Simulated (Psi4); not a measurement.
# GaH3F− ([GaFH3]-) at CAM-B3LYP/6-31G(d) (density fitting with cc-pvtz-jkfit, spherical functions, sweep point 4)

Aim: the vertical ionisation energy of GaH3F− ([GaFH3]-) at CAM-B3LYP/6-31G* (density fitting with cc-pvtz-jkfit, spherical functions, sweep point 4), from 2 runs. 

The results are computed with Psi4 1.11.

4 further runs of the same task are left out: 2 for a known fault of the program, 2 set aside as unsound or not needed.

## 1. Starting point

The species is GaH3F− (5 atoms), meant as a singlet with charge -1. As SMILES, `[H][Ga-]([H])([H])[F]`. The shape comes from GFN2-xTB, which is rough for such elements, and wasn't checked as a minimum.

Bond lengths: Ga1–F2 1.780 Å, Ga1–H3 1.555 Å, Ga1–H4 1.553 Å, Ga1–H5 1.555 Å. Angles: F2–Ga1–H3 106.3°, F2–Ga1–H4 106.5°, F2–Ga1–H5 106.5°, H3–Ga1–H4 112.2°, H3–Ga1–H5 112.4°, H4–Ga1–H5 112.4°.

## 2. The energy at CAM-B3LYP/6-31G(d) (density fitting with cc-pvtz-jkfit, spherical functions, sweep point 4)

Contents of input.dat:

```
memory 1600 mb

molecule {
  -1 1
  Ga    -0.001630     0.000950    -0.092090
  F      0.012090    -0.018880     1.687450
  H      1.487040     0.011700    -0.540050
  H     -0.751680     1.294240    -0.514180
  H     -0.745820    -1.288010    -0.541120
  symmetry c1
}

set globals {
  basis                6-31G*
  reference            rks
  puream               true
  scf_type             df
  dft_radial_points    99
  dft_spherical_points 590
  df_basis_scf         cc-pvtz-jkfit
}

result, w = energy("cam-b3lyp", return_wfn=True)
print_variables()
```

Run with:

```bash
$ psi4 -n 1 input.dat output.dat
```

output.dat:

```text
[...]
  Running in c1 symmetry.
[...]
  Nuclear repulsion =  120.580453360537604
[...]
  Multiplicity = 1
[...]
  Nalpha       = 22
  Nbeta        = 22
[...]
    Number of basis functions: 52
[...]
   @DF-RKS iter   1: -2024.36509610458097   -1.74121e+00   5.66386e-02 DIIS/ADIIS
[...]
   @DF-RKS iter   9: -2026.36215025804950   -5.96292e-08   8.59323e-07 DIIS
[...]
    Orbital Energies [Eh]
    ---------------------
    Doubly Occupied:
       1A   -372.365373     2A    -45.755658     3A    -40.512092
       4A    -40.512089     5A    -40.511567     6A    -24.452620
       7A     -5.338731     8A     -3.622006     9A     -3.621939
      10A     -3.621932    11A     -0.938443    12A     -0.658758
      13A     -0.658733    14A     -0.653558    15A     -0.653544
      16A     -0.653525    17A     -0.317035    18A     -0.201765
      19A     -0.201734    20A     -0.196870    21A     -0.117860
      22A     -0.117650
[...]
  @DF-RKS Final Energy: -2026.36215025804950
   => Energetics <=
    Nuclear Repulsion Energy =            120.5804533605376037
    One-Electron Energy =               -3076.1033331661237753
    Two-Electron Energy =                 996.4668345162028800
    DFT Exchange-Correlation Energy =     -67.3061049686663750
    Empirical Dispersion Energy =           0.0000000000000000
    VV10 Nonlocal Energy =                  0.0000000000000000
    Total Energy =                      -2026.3621502580494962
[...]
 Multipole Moments:
 ------------------------------------------------------------------------------------
     Multipole            Electronic (a.u.)      Nuclear  (a.u.)        Total (a.u.)
 ------------------------------------------------------------------------------------
 L = 1.  Multiply by 2.5417464519 to convert [e a0] to [Debye]
 Dipole X            :          0.0005834           -0.0050553           -0.0044719
 Dipole Y            :         -0.0125473            0.0142607            0.0017135
 Dipole Z            :          1.1350104           -1.2459248           -0.1109145
 Magnitude           :                                                    0.1110178
[...]
```

It took 6 s on 1 thread of Intel Xeon 6975P-C (Granite Rapids), shared host; peak memory 0.6 GiB.

## 3. Doublet neutral GaH3F at the same level

Contents of fgah3.inp:

```
memory 1600 MB

molecule {
  0 2
  Ga    -0.001630     0.000950    -0.092090
  F      0.012090    -0.018880     1.687450
  H      1.487040     0.011700    -0.540050
  H     -0.751680     1.294240    -0.514180
  H     -0.745820    -1.288010    -0.541120
  symmetry c1
}

set {
  basis 6-31G*
  reference uks
  puream true
  scf_type df
  dft_radial_points 99
  dft_spherical_points 590
  df_basis_scf cc-pvtz-jkfit
  maxiter 150
}

energy("cam-b3lyp")
```

Run with:

```bash
$ psi4 -n 1 fgah3.inp fgah3.out
```

fgah3.out:

```text
[...]
  Running in c1 symmetry.
[...]
  Nuclear repulsion =  120.580453360537604
[...]
  Multiplicity = 2
[...]
  Nalpha       = 22
  Nbeta        = 21
[...]
    Number of basis functions: 52
[...]
   @DF-UKS iter   1: -2024.29365262105352   -1.66977e+00   5.63847e-02 ADIIS/DIIS
[...]
   @DF-UKS iter  12: -2026.19936795357307   -1.48784e-08   5.11183e-07 DIIS
[...]
   @S^2 Observed:                7.622565515E-01
[...]
    Orbital Energies [Eh]
    ---------------------
    Alpha Occupied:
       1A   -372.646287     2A    -46.037093     3A    -40.795170
       4A    -40.792537     5A    -40.792259     6A    -24.732288
       7A     -5.619089     8A     -3.907155     9A     -3.900316
      10A     -3.899157    11A     -1.208754    12A     -0.944707
      13A     -0.938241    14A     -0.935800    15A     -0.930840
      16A     -0.929437    17A     -0.601749    18A     -0.489253
      19A     -0.464970    20A     -0.459859    21A     -0.421165
      22A     -0.375358
    Alpha Virtual:
      23A      0.041681    24A      0.089348    25A      0.098056
[...]
  @DF-UKS Final Energy: -2026.19936795357307
   => Energetics <=
    Nuclear Repulsion Energy =            120.5804533605376037
    One-Electron Energy =               -3064.2509182929434246
    Two-Electron Energy =                 984.5717138222655649
    DFT Exchange-Correlation Energy =     -67.1006168434327179
    Empirical Dispersion Energy =           0.0000000000000000
    VV10 Nonlocal Energy =                  0.0000000000000000
    Total Energy =                      -2026.1993679535728461
[...]
 Multipole Moments:
 ------------------------------------------------------------------------------------
     Multipole            Electronic (a.u.)      Nuclear  (a.u.)        Total (a.u.)
 ------------------------------------------------------------------------------------
 L = 1.  Multiply by 2.5417464519 to convert [e a0] to [Debye]
 Dipole X            :          0.4852308           -0.0050553            0.4801755
 Dipole Y            :          0.0286270            0.0142607            0.0428877
 Dipole Z            :          0.3958250           -1.2459248           -0.8500998
 Magnitude           :                                                    0.9772807
[...]
```

Wall time 9.6 s (1 thread of Intel Xeon 6975P-C (Granite Rapids), shared host); peak memory 0.6 GiB.

## 4. What came out

At CAM-B3LYP/6-31G* (density fitting with cc-pvtz-jkfit, spherical functions, sweep point 4):

| quantity | value |
| --- | --- |
| singlet GaH3F−: total energy | -2026.36215 Eh |
| singlet GaH3F−: HOMO energy | -3.20 eV |
| singlet GaH3F−: LUMO energy | 6.45 eV |
| singlet GaH3F−: HOMO–LUMO gap (to an unbound level, set by the basis) | 9.66 eV |
| doublet neutral GaH3F: total energy | -2026.19937 Eh |
| doublet neutral GaH3F: dipole moment | 2.48 D |
| doublet neutral GaH3F: HOMO energy (highest over α and β) | -9.51 eV |
| doublet neutral GaH3F: LUMO energy (lowest over α and β) | -5.67 eV |
| doublet neutral GaH3F: ⟨S²⟩ | 0.762 |
| vertical detachment energy (to the doublet neutral) | 4.430 eV |

Removing an electron at fixed nuclei costs 4.43 eV (427 kJ/mol). The negative HOMO energy of the first species, 3.20 eV, lies 1.23 eV below that difference.
